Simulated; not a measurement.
# GaNi: the cost of one run

Computed with an electronic-structure code (DFT PBE, scalar-relativistic, plane waves, PAW, unless a step's input says otherwise).

2 further runs of the same task are left out: 2 set aside as unsound or not needed.

### 1 The structure to begin with

The structure is cubic, space group Pm-3m (No. 221). The conventional cell has a = 2.918 Å, b = 2.918 Å, c = 2.918 Å, α = 90.00°, β = 90.00°, γ = 90.00°. Ga (site symmetry m-3m) is surrounded by 8 Ni at 2.53 Å. Around Ni (site symmetry m-3m) lie 8 Ga at 2.53 Å.

Structure file:

```cif
data_structure
_symmetry_space_group_name_H-M 'P 1'
_symmetry_Int_Tables_number 1
_cell_length_a 2.9181
_cell_length_b 2.9181
_cell_length_c 2.9181
_cell_angle_alpha 90.000
_cell_angle_beta 90.000
_cell_angle_gamma 90.000
_cell_volume 24.85
loop_
_atom_site_label
_atom_site_type_symbol
_atom_site_fract_x
_atom_site_fract_y
_atom_site_fract_z
_atom_site_occupancy
Ga1 Ga 0.00000 0.00000 0.00000 1
Ni1 Ni 0.50000 0.50000 0.50000 1
```

This cell was relaxed beforehand with the same method: volume 12.42 Å³/atom, gap on the mesh none (metal).

Its energy, with the smearing taken to zero, is -9623.4471 eV for the 2-atom cell on a 14×14×14 mesh; differences below count from it.

### 2 The random packing

12 Ga, 12 Ni were thrown into a skewed cell at random, at 1.08 times a reference volume of the solid, and pushed apart as soft spheres.

The cell holds 12 Ga, 12 Ni: a = 6.916 Å, b = 6.875 Å, c = 6.777 Å, α = 91.33°, β = 89.19°, γ = 88.81°.

### 3 Langevin stage at 1990 K

The cutoff is lowered while the worst contacts of the packing are taken out. One k point, a Fermi-Dirac width of 0.172 eV and a fixed cell.

File input.yaml:

```yaml
crystal:
  lattice:
    - [6.91548, 0.071705, 0.048968]
    - [0.071705, 6.873975, -0.079304]
    - [0.048968, -0.079304, 6.776448]
  atoms:
    - { symbol: Ga, position: [0.7528107477, 0.9500794327, 0.5715288623] }
    - { symbol: Ga, position: [0.0214104457, 0.0788779763, 0.7602193497] }
    - { symbol: Ga, position: [0.262601434, 0.2912892261, 0.5600802064] }
    - { symbol: Ga, position: [0.4823746622, 0.6417179477, 0.7277270572] }
    - { symbol: Ga, position: [0.1095736897, 0.9787213341, 0.4225314717] }
    - { symbol: Ga, position: [0.5126926473, 0.742235758, 0.0804941788] }
    - { symbol: Ga, position: [0.8399397466, 0.8681115834, 0.2237323263] }
    - { symbol: Ga, position: [0.815674967, 0.7341462889, 0.8886531621] }
    - { symbol: Ga, position: [0.6779327089, 0.4233838287, 0.070886205] }
    - { symbol: Ga, position: [0.2985744698, 0.0333216025, 0.1154294563] }
    - { symbol: Ga, position: [0.8946662065, 0.2634421843, 0.4036599769] }
    - { symbol: Ga, position: [0.0188076288, 0.2743824585, 0.0653802136] }
    - { symbol: Ni, position: [0.9742654079, 0.436124697, 0.7483650339] }
    - { symbol: Ni, position: [0.4008879175, 0.0251083529, 0.7637859713] }
    - { symbol: Ni, position: [0.3470835469, 0.3598508708, 0.9339162294] }
    - { symbol: Ni, position: [0.1770216779, 0.6508483489, 0.5460516943] }
    - { symbol: Ni, position: [0.6952713671, 0.0729233144, 0.9672065462] }
    - { symbol: Ni, position: [0.1726881948, 0.7821324423, 0.8900382869] }
    - { symbol: Ni, position: [0.5697732169, 0.1645935829, 0.3040588039] }
    - { symbol: Ni, position: [0.4367111546, 0.5019960575, 0.3324329182] }
    - { symbol: Ni, position: [0.4450348512, 0.8527836091, 0.4250995822] }
    - { symbol: Ni, position: [0.8084741397, 0.6086666753, 0.4653635893] }
    - { symbol: Ni, position: [0.6452965448, 0.3188644478, 0.6768333469] }
    - { symbol: Ni, position: [0.0986259486, 0.6004456836, 0.1928601986] }
  symmetry: { detect: false }
basis:
  ecutwfc: 320
  xc_grid: 1
kpoints:
  mp_grid: { grid: [1, 1, 1], shift: [0.25, 0.25, 0.25] }
hamiltonian:
  xc: pbe
scf:
  occupations: { method: fermi_dirac, width: 0.1715 }
  lower_state_search: "off"
  convergence: { dr2_threshold: 1.0e-05 }
output:
  forces: true
  stress: true
md:
  timestep: 3.0
  n_steps: 24
  ensemble: nvt_langevin
  friction: 0.03
  temperature: 1990.0
  initial_velocities: maxwell_boltzmann
  seed: 51911
```

Launch:

```
dft run input.yaml --threads 2 --pin off --max-ram 5120MiB --backend cpu --events-out ev --progress --plain --runs-dir out
```

What time and memory should one allow on 2 threads of Arm Neoverse V2, shared host?

About 94 s, with a peak of 0.59 GiB.
